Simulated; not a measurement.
# CrSBr: the cost of one run

Program: an electronic-structure code. Level of theory: DFT PBE, scalar-relativistic, plane waves, PAW. These are calculated values, not measurements.

The runs add the D3(BJ) dispersion term to the functional named.

### Step 1. The structure to begin with

It takes space group Pmmn (No. 59, orthorhombic). Conventional cell: a = 3.513 Å, b = 4.691 Å, c = 7.918 Å, α = 90.00°, β = 90.00°, γ = 90.00°. Cr (site symmetry mm2) is surrounded by 4 S at 2.38 to 2.39 Å and 2 Br at 2.50 Å. S (site symmetry mm2) has 4 Cr at 2.38 to 2.39 Å as nearest neighbours. Around Br (site symmetry mm2) lie 2 Cr at 2.50 Å.

Structure file:

```
Cr S Br
1.0
     3.51276    0.00000    0.00000
     0.00000    4.69102    0.00000
     0.00000    0.00000    7.91778
Cr S Br
2 2 2
Direct
  0.50000 0.00000 0.87136
  0.00000 0.50000 0.12864
  0.50000 0.50000 0.92642
  0.00000 0.00000 0.07358
  0.00000 0.00000 0.64657
  0.50000 0.50000 0.35343
```

This cell comes from an earlier session at PBE: 21.745 Å³/atom at -0.01 GPa, on a 8×6×4 mesh.

### Step 2. Antiferromagnetic, in the cell as typed

The input, input.yaml:

```yaml
crystal:
  lattice:
    - [3.5127626889, 0.0, 0.0]
    - [0.0, 4.6910171146, 0.0]
    - [0.0, 0.0, 7.9177809998]
  atoms:
    - { symbol: Cr, position: [0.5, 0.0, 0.8713583593], spin: 3.0 }
    - { symbol: Cr, position: [0.0, 0.5, 0.1286416407], spin: -3.0 }
    - { symbol: S, position: [0.5, 0.5, 0.9264180143] }
    - { symbol: S, position: [0.0, 0.0, 0.0735819857] }
    - { symbol: Br, position: [0.0, 0.0, 0.6465669208] }
    - { symbol: Br, position: [0.5, 0.5, 0.3534330792] }
basis:
  ecutwfc: 420
  ecutrho_ratio: 4
kpoints:
  mp_grid: { grid: [8, 6, 4] }
hamiltonian:
  xc: pbe
  dispersion: d3bj
scf:
  occupations: { method: gaussian, width: 0.05 }
  lower_state_search: "off"
output:
  forces: true
  stress: true
  eigenvalues: true
  populations: true
magnetization:
  spin_polarized: true
```

Run with:

```console
$ dft run input.yaml --threads 8 --pin off --max-ram 22528MiB --backend cpu --events-out ev --progress --plain --runs-dir out
```

What time and memory should one allow on 8 threads of Intel Xeon 6975P-C (Granite Rapids), shared host?

About 6.5 s, with a peak of 0.85 GiB.
